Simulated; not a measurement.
# NiF2 (CdI2 type): how the settings move a single-point run, part 3 of 3

Question: which choices in the input matter for NiF2 (CdI2 type)?

Reference level DFT PBE+U, scalar-relativistic, plane waves, PAW. The steps go on from the part before.

### Step 7. Changed: hubbard.sites [{species: Ni, l: d, u_eff: 6.0}], hubbard.double_counting fll, lower_state_search left out

Contents of input.yaml:

```yaml
crystal:
  lattice:
    - [3.127285776475, 2.886742520574e-11, 0.0]
    - [-1.563642888263, 2.708308927307, 0.0]
    - [0.0, 0.0, 5.119520107]
  atoms:
    - { symbol: Ni, position: [0.0, 0.0, 0.0], spin: 2.0 }
    - { symbol: F, position: [0.3333333333333, 0.6666666666667, 0.1922119687] }
    - { symbol: F, position: [0.6666666666667, 0.3333333333333, 0.8077880313] }
basis:
  ecutwfc: 420
  ecutrho_ratio: 4
kpoints:
  mp_grid: { grid: [10, 10, 6] }
hamiltonian:
  xc: pbe
  hubbard: { sites: [{ species: Ni, l: d, u_eff: 6.0 }], double_counting: fll }
scf:
  occupations: { method: gaussian, width: 0.05 }
output:
  forces: true
  stress: true
  write_density: true
  write_potential: true
  elf: true
  volumetric_format: npy
magnetization:
  spin_polarized: true
```

Launch:

```sh
dft run input.yaml --threads 2 --pin off --max-ram 2662MiB --backend cpu --events-out ev --progress --plain --runs-dir out
```

The log of the run:

```text
Warning: RAYON_NUM_THREADS=2 ignored (pool sized by the plan → 2); use --threads N
Ni: projections on atomic orbitals take those of the free atom [Ne] 3s2 3p6 3d8 4s2, of charge +0.00 (hamiltonian.pseudopotentials.projection_atoms); the dataset's partial waves leave at most 1.6e-6 of an orbital's norm unspanned inside its sphere
F: projections on atomic orbitals take those of the free atom [He] 2s2 2p5, of charge +0.00 (hamiltonian.pseudopotentials.projection_atoms); the dataset's partial waves leave at most 1.6e-8 of an orbital's norm unspanned inside its sphere
Engine: dft, aarch64-unknown-linux-gnu
Pseudopotentials: kind: paw
Pseudopotential: Ni, paw, valence charge 18, recommended cutoff 420 eV (normal), Ni.paw
Pseudopotential: F, paw, valence charge 7, recommended cutoff 420 eV (normal), F.paw
Functional definition: PBE
  parameter kappa = 0.804
  parameter beta = 0.06672455060314922
  exchange = pbe_x(kappa = kappa, mu = beta*pi^2/3)
  correlation = pbe_c(beta = beta)
Crystal: 3 atoms, lattice volume = 43.361 Å³
Basis set: ecut = 420 eV, 845 PW (Γ), exchange–correlation on 48×48×72 points (8 copies of the dense FFT grid, shifted against one another)
Bands: 21, of which v1, the nominal top of the filled ones, is band 16 counted from 1 (15 counted from 0)
Symmetry: 12 space group operations
Space group: P-3m1 (ITA 164), of the structure as read, at distance tolerance 3.5e-5 Å
Magnetic group: BNS 164.85 (UNI 1315), of the structure as read, at distance tolerance 3.5e-5 Å
k-points: 72 of 600
Non-local potential: Ni, projectors of the file, l = 0: 3, l = 1: 2, l = 2: 3, l = 3: 1
Non-local potential: F, projectors of the file, l = 0: 2, l = 1: 2, l = 2: 1
PAW form: soft (Blöchl's): semilocal exchange-correlation on the pseudo side does not see the compensation charge
PAW one-centre angular grid: Ni, 590 points (default); XC on 64 Gauss nodes
PAW one-centre angular grid: F, 110 points (default); XC on 64 Gauss nodes
Initial density: superposition of atomic densities (chi_scale 0.1, normalization cell, long waves kept (reshape's long-wave potential 0.44 eV rms))
Starting moments: Σ|m| = 2 μB on 1 of 3 sites
Initial wavefunctions: pseudopotential atomic-orbital guess
Functional: x = pbe(κ = 0.804, μ = 0.2195149727645171), c = pbe(β = 0.06672455060314922)
SCF iter   1: F=—  HF=-7471.007949 eV  |F-HF|=—  |Δ(HF+E_count)|=         —  Δρ=3.99e-1 (↑1.49e-1 ↓3.99e-1)  dr2=1.02e2  dr2_m=7.62e0  M=0.571 μB ∫|m|=0.580 μB  β_m=0.30  ethr=3.10e-3  ⟨swp⟩=5.4  Hψ=13556  notcnv=0
preconditioner: auto → none  [metal: Δε(μ)=0.002 eV  Ē_g=17.351 eV  σ=0.050 eV  W_gap=0.02  n_scr=10 (ndim 8)  ℏωp=27.6 eV  f_vac=0.280  D(μ)=10.10/eV (n_scr^D=196)  sad-step TF]
SCF iter   2: F=—  HF=-7453.385288 eV  |F-HF|=—  |Δ(HF+E_count)|=    1.76e1  Δρ=6.74e-2 (↑4.81e-2 ↓6.74e-2)  dr2=3.56e0  dr2_m=5.65e-1  M=2.000 μB ∫|m|=2.004 μB  β_m=1.00  ethr=3.10e-3  ⟨swp⟩=3.9  Hψ=9526  notcnv=0
SCF iter   3: F=—  HF=-7452.904529 eV  |F-HF|=—  |Δ(HF+E_count)|=   4.81e-1  Δρ=5.84e-2 (↑3.09e-2 ↓5.84e-2)  dr2=6.74e-1  dr2_m=3.21e-1  M=2.000 μB ∫|m|=2.040 μB  β_m=1.00  ethr=3.10e-3  ⟨swp⟩=2.8  Hψ=6565  notcnv=0  defer=98
SCF iter   4: F=—  HF=-7453.501334 eV  |F-HF|=—  |Δ(HF+E_count)|=   5.97e-1  Δρ=1.55e-2 (↑1.34e-2 ↓1.55e-2)  dr2=3.53e-2  dr2_m=3.12e-2  M=2.000 μB ∫|m|=2.037 μB  β_m=1.00  ethr=2.11e-3  ⟨swp⟩=2.9  Hψ=6667  notcnv=0  defer=111
SCF iter   5: F=—  HF=-7454.184472 eV  |F-HF|=—  |Δ(HF+E_count)|=   6.83e-1  Δρ=1.76e-2 (↑8.01e-3 ↓1.76e-2)  dr2=1.10e-1  dr2_m=1.79e-2  M=2.000 μB ∫|m|=2.035 μB  β_m=0.30  ethr=1.10e-4  ⟨swp⟩=2.8  Hψ=5806  notcnv=0  defer=113
Mixer restart at iter 5: flushing history
spin-set hold released at iteration 5 (site moments contracting): the magnetisation degrees of freedom join the quasi-Newton model from the next iteration; the mixer history was flushed
SCF iter   6: F=—  HF=-7454.604504 eV  |F-HF|=—  |Δ(HF+E_count)|=   4.20e-1  Δρ=1.18e-2 (↑6.79e-3 ↓1.18e-2)  dr2=2.74e-2  dr2_m=1.61e-2  M=2.000 μB ∫|m|=2.032 μB  β_m=0.65  ethr=1.10e-4  ⟨swp⟩=2.3  Hψ=5785  notcnv=0  defer=113
SCF iter   7: F=—  HF=-7455.168836 eV  |F-HF|=—  |Δ(HF+E_count)|=   5.64e-1  Δρ=1.99e-2 (↑8.58e-3 ↓1.99e-2)  dr2=2.34e-1  dr2_m=1.40e-2  M=2.000 μB ∫|m|=2.028 μB  β_m=0.51  ethr=8.55e-5  ⟨swp⟩=2.7  Hψ=7057  notcnv=0  defer=112
SCF iter   8: F=—  HF=-7455.110521 eV  |F-HF|=—  |Δ(HF+E_count)|=   5.83e-2  Δρ=3.33e-3 (↑3.33e-3 ↓2.68e-3)  dr2=8.49e-4  dr2_m=3.14e-3  M=2.000 μB ∫|m|=2.024 μB  β_m=0.72  ethr=8.55e-5  ⟨swp⟩=3.0  Hψ=6596  notcnv=0  defer=112
SCF iter   9: F=—  HF=-7455.113531 eV  |F-HF|=—  |Δ(HF+E_count)|=   3.01e-3  Δρ=1.43e-3 (↑4.83e-4 ↓1.43e-3)  dr2=3.84e-4  dr2_m=2.20e-4  M=2.000 μB ∫|m|=2.022 μB  β_m=0.86  ethr=2.65e-6  ⟨swp⟩=2.0  Hψ=6467  notcnv=0  defer=111
SCF iter  10: F=—  HF=-7455.114135 eV  |F-HF|=—  |Δ(HF+E_count)|=   6.04e-4  Δρ=9.64e-4 (↑8.10e-4 ↓9.64e-4)  dr2=4.76e-4  dr2_m=6.38e-5  M=2.000 μB ∫|m|=2.021 μB  β_m=0.84  ethr=1.20e-6  ⟨swp⟩=2.0  Hψ=5361  notcnv=0  defer=111
SCF iter  11: F=—  HF=-7455.114221 eV  |F-HF|=—  |Δ(HF+E_count)|=   8.64e-5  Δρ=6.31e-4 (↑3.38e-4 ↓6.31e-4)  dr2=1.17e-4  dr2_m=3.22e-5  M=2.000 μB ∫|m|=2.021 μB  β_m=0.92  ethr=1.20e-6  ⟨swp⟩=2.0  Hψ=5344  notcnv=0  defer=111
SCF iter  12: F=—  HF=-7455.114377 eV  |F-HF|=—  |Δ(HF+E_count)|=   1.56e-4  Δρ=2.25e-4 (↑8.43e-5 ↓2.25e-4)  dr2=1.13e-5  dr2_m=5.07e-6  M=2.000 μB ∫|m|=2.021 μB  β_m=0.93  ethr=3.67e-7  ⟨swp⟩=2.0  Hψ=5142  notcnv=0  defer=111
SCF iter  13: F=—  HF=-7455.114408 eV  |F-HF|=—  |Δ(HF+E_count)|=   3.02e-5  Δρ=3.79e-5 (↑2.47e-5 ↓3.79e-5)  dr2=9.27e-7  dr2_m=1.67e-7  M=2.000 μB ∫|m|=2.021 μB  β_m=0.84  ethr=3.55e-8  ⟨swp⟩=2.0  Hψ=5006  notcnv=0  defer=111
iter 14 met the thresholds in force, and the SCF goes on: an eigenvalue changes by 0.20 meV, over its tolerance of 0.06 meV (output.eigenvalues, Limitations)
SCF iter  14: F=-7455.114408 eV  HF=-7455.114408 eV  |F-HF|=4.07e-9  |Δ(HF+E_count)|=   6.42e-7  Δρ=8.15e-6 (↑8.15e-6 ↓6.48e-6)  dr2=1.09e-8  dr2_m=1.56e-8  M=2.000 μB ∫|m|=2.021 μB  β_m=0.91  ethr=3.13e-10  ⟨swp⟩=9.5  Hψ=23141  notcnv=0
iter 15 met the thresholds in force, and the SCF goes on: an eigenvalue changes by 0.16 meV, over its tolerance of 0.06 meV (output.eigenvalues, Limitations)
SCF iter  15: F=-7455.114408 eV  HF=-7455.114408 eV  |F-HF|=3.67e-9  |Δ(HF+E_count)|=   2.37e-8  Δρ=2.22e-6 (↑2.08e-6 ↓2.22e-6)  dr2=4.08e-9  dr2_m=4.38e-10  M=2.000 μB ∫|m|=2.021 μB  β_m=1.00  ethr=3.41e-11  ⟨swp⟩=5.1  Hψ=17522  notcnv=0
Mixer restart at iter 15: flushing history
SCF iter  16: F=-7455.114408 eV  HF=-7455.114408 eV  |F-HF|=2.65e-8  |Δ(HF+E_count)|=   6.40e-9  Δρ=5.48e-6 (↑3.99e-6 ↓5.48e-6)  dr2=2.59e-8  dr2_m=2.67e-10  M=2.000 μB ∫|m|=2.021 μB  ethr=1.27e-11  ⟨swp⟩=5.1  Hψ=17043  notcnv=0
SCF 1 converged in 16 iterations: F = -7455.114408 eV  dr2 = 2.59e-8
Symmetry: 4 space group operations
k-points: 172 of 600
Initial density: read from a saved state, or passed on in memory by an earlier SCF of this step, an earlier step, the calling program or the single point that the run made first
Starting moments: Σ|m| = 2 μB on 1 of 3 sites; this step starts from the density that it was given
Initial wavefunctions: those read from a saved state, or passed on in memory by an earlier step or the calling program
iter 1 solved again at ethr=8.10e-11 eV; its pass at ethr=3.13e-6 eV (dr2=2.59e-8 eV) is discarded
SCF iter   1: F=—  HF=-7455.114408 eV  |F-HF|=—  |Δ(HF+E_count)|=         —  Δρ=5.48e-6 (↑3.99e-6 ↓5.48e-6)  dr2=2.59e-8  dr2_m=2.67e-10  M=2.000 μB ∫|m|=2.021 μB  ethr=8.10e-11  ⟨swp⟩=1.0  Hψ=38854  notcnv=0
preconditioner: auto → none  [insulator: Δε(μ)=5.143 eV  Ē_g=16.304 eV  σ=0.050 eV  W_gap=1.00  n_scr=10 (ndim 8)  ℏωp=27.6 eV  f_vac=0.322  D(μ)=0.00/eV (n_scr^D=0)  ε∞_Penn≈3.9]
an SCF along what the orbitals of the run's state read of its open shells (or to have them read: on a GPU, or by another smearing), with 8 of the crystal's symmetry operations given up (172 k-points in place of 72), reached no lower state that the run goes on to. This is no proof of a minimum
SCF converged after 16 iterations
an eigenvalue changed by more than its tolerance at an iteration that met the thresholds in force, so the SCF went on 2 times, its first undamped step at iteration 15: the last check found none over its tolerance
Magnetization: 2.0000 μB (17.0000 up, 15.0000 down)
Absolute magnetization: 2.0186 μB (∫|ρ↑−ρ↓|, with the PAW one-centre terms)
Spin contamination: 0.0012 ħ² per cell (⟨S²⟩ above its minimum at these occupations)
Per-site moments (μB) at R_I (Å): [(1.7587402646202126, 0.8482160709052078), (0.08230444866569715, 0.8482160709052078), (0.08230444866569696, 0.8482160709052078)]
Free energy (F): -7455.114408 eV
Harris-Foulkes:  -7455.114408 eV  (|F-HF|=2.65e-8)
Internal energy: -7455.114408 eV  (E = F + TS)
E sigma→0 (E₀):  -7455.114408 eV
Fermi energy:    4.168191 eV
--- Per-component energies (eV) ---
  E_band       = -655.540160
  E_kinetic    = 683.655015
  E_local      = -7158.418119  (includes V_loc(G=0)·N_el)
  E_nonlocal   = 789.646188
  E_hartree    = 3009.945220
  E_xc         = -239.927786
  E_vxc        = -307.834620  (∫ρ·V_xc dr)
  E_hubbard    = 0.547795  (on-site DFT+U / exact-exchange correction)
  E_vhub       = -23.455392  (the Hubbard potential's part of the band-sum identity)
  E_paw        = -2032.693176  (= ΣΔE_a)
  E_vpaw       = -659.023407  (= ΣTr[D̂ρ^β])
  E_aug_tail   = 0.004995  (compensation charges beyond the density's cutoff)
  E_ewald      = -2507.874540
  E_smearing   = -0.000000  (= −TS)
  E_closure    = -0.000000  (closes the sum)
  Σ components = -7455.114408   (vs F -7455.114408, Δ=0.00e0)
--- Forces (eV/Å), atoms counted from 1 ---
  atom   1  Ni    -0.00000000     0.00000000     0.00000000
  atom   2  F      0.00000000     0.00000000    -0.01005881
  atom   3  F     -0.00000000     0.00000000     0.01005881
  max |Σ_I F_I| component: 3.47e-18 eV/Å
--- Stress (GPa, compression-positive) ---
       -0.162643       0.000000       0.000000
        0.000000      -0.162643       0.000000
        0.000000       0.000000      -0.029843
  P = ⅓ Tr σ = -0.1184 GPa (-1.184 kbar)
--- Band table (eV; the first three rows and the last of 144) ---
  k-point 0 ↑: bands = ["-101.1940", "-61.6359", "-61.6359", "-61.3935", "-19.4794", "-18.7016", "-4.0632", "-4.0632", "-3.1358", "-1.7891", "-1.7891", "0.1583", "0.2062", "0.2062", "0.6574", "1.5850", "1.5850", "6.8076", "11.6055", "13.9431", "19.6328"]
  k-point 1 ↑: bands = ["-101.1940", "-61.6359", "-61.6359", "-61.3935", "-19.4745", "-18.7075", "-4.0629", "-4.0629", "-3.1030", "-1.7891", "-1.7891", "0.1612", "0.2033", "0.2033", "0.5695", "1.5879", "1.5879", "7.0125", "11.1083", "14.4836", "19.6384"]
  k-point 2 ↑: bands = ["-101.1940", "-61.6359", "-61.6359", "-61.3935", "-19.4643", "-18.7196", "-4.0621", "-4.0621", "-3.0334", "-1.7893", "-1.7893", "0.1778", "0.1980", "0.1980", "0.3865", "1.5940", "1.5940", "7.5074", "10.2618", "15.4257", "19.6523"]
  k-point 71 ↓: bands = ["-98.8817", "-59.3330", "-59.3307", "-59.2442", "-18.7185", "-18.6436", "-2.3336", "-2.2027", "-1.5970", "-0.4829", "-0.3657", "0.0833", "0.1548", "0.4483", "0.6663", "6.9008", "6.9509", "12.8696", "14.1527", "14.9423", "15.8730"]
Occupation matrices written to <dir>
```

Wall time 15 s (2 threads of Arm Neoverse V2, shared host); peak memory 0.76 GiB.

Changing the Hubbard U, double counting of the Hubbard term and search for lower states moves the energy by -6.0 meV/atom, and the gap on the mesh goes from 5.23 to 5.14 eV. The U term adds an energy of its own, so the shift says nothing about which run is better.

### Step 8. All runs together

This closing draws on all 3 parts.

```tsv
run	ending	energy change	pressure (GPa)	gap (eV)	abs. moment (μB)	force (eV/Å)	cycles	time
reference	converged	0	-0.1	5.23	2.02	0.00	-	22 s
1: ecutwfc 250 eV, xc_grid 4, chi_scale 0.0, lower_state_search left out	converged	+2.66 eV/atom	-4.4	4.74	2.11	0.42	16	6.8 s
2: xc r2scan, lower_state_search left out	converged	not comparable	-3.8	5.98	2.02	0.29	17	44 s
3: pseudopotentials.kind nc, pseudopotentials.accuracy standard, lower_state_search left out	converged	not comparable	-3.1	2.11	2.01	0.20	17	4.9 s
4: xc_grid 1, lower_state_search left out	converged	0.0 meV/atom	0.0	5.23	2.02	0.00	14	12 s
5: hubbard.sites [{species: Ni, l: d, u_eff: 6.0}], hubbard.double_counting fll, lower_state_search left out	converged	-6.0 meV/atom (Hubbard term changed: no physical gain or loss)	-0.1	5.14	2.02	0.01	16	15 s
```

Times don't compare one to one where runs were asked for different outputs or read a saved state (see the inputs); cycles may leave out searches for a lower state.

Residual by cycle in the longest SCF loop of each run; runs are numbered as in the table. The quantity is the density residual dr2, in eV.

```tsv
cycle	reference	run 1	run 2	run 3	run 4	run 5
1	9.9e-12	1.29	97.7	63.3	102	102
2	2.4e-12	0.564	3.85	23.4	3.66	3.56
4	-	0.0698	0.0454	0.147	0.0358	0.0353
5	-	0.0703	0.0881	0.0366	0.113	0.11
7	-	0.0607	0.00325	0.00356	0.233	0.234
8	-	0.0233	0.00135	0.00209	9.4e-4	8.5e-4
10	-	0.00304	1.4e-4	2.1e-4	5.0e-4	4.8e-4
11	-	4.6e-5	8.2e-5	4.2e-4	1.2e-4	1.2e-4
13	-	3.8e-5	4.8e-6	5.3e-5	9.5e-7	9.3e-7
14	-	2.0e-5	3.8e-7	1.1e-5	1.5e-8	1.1e-8
16	-	3.6e-9	1.1e-8	1.1e-7	-	2.6e-8
17	-	-	2.7e-9	4.5e-10	-	-
```

What this shows: Of the converged runs whose energies compare with the reference's, «ecutwfc 250 eV, xc_grid 4, chi_scale 0.0, lower_state_search left out» moves the energy most (+2.66 eV/atom). Runs 1, 2 and 3 ran under the cutoff that the potentials recommend, as the log warns, so basis error is mixed into their values, and swamps them where the cutoff is far short. A changed U is a change of model: its shifts are not errors of convergence.
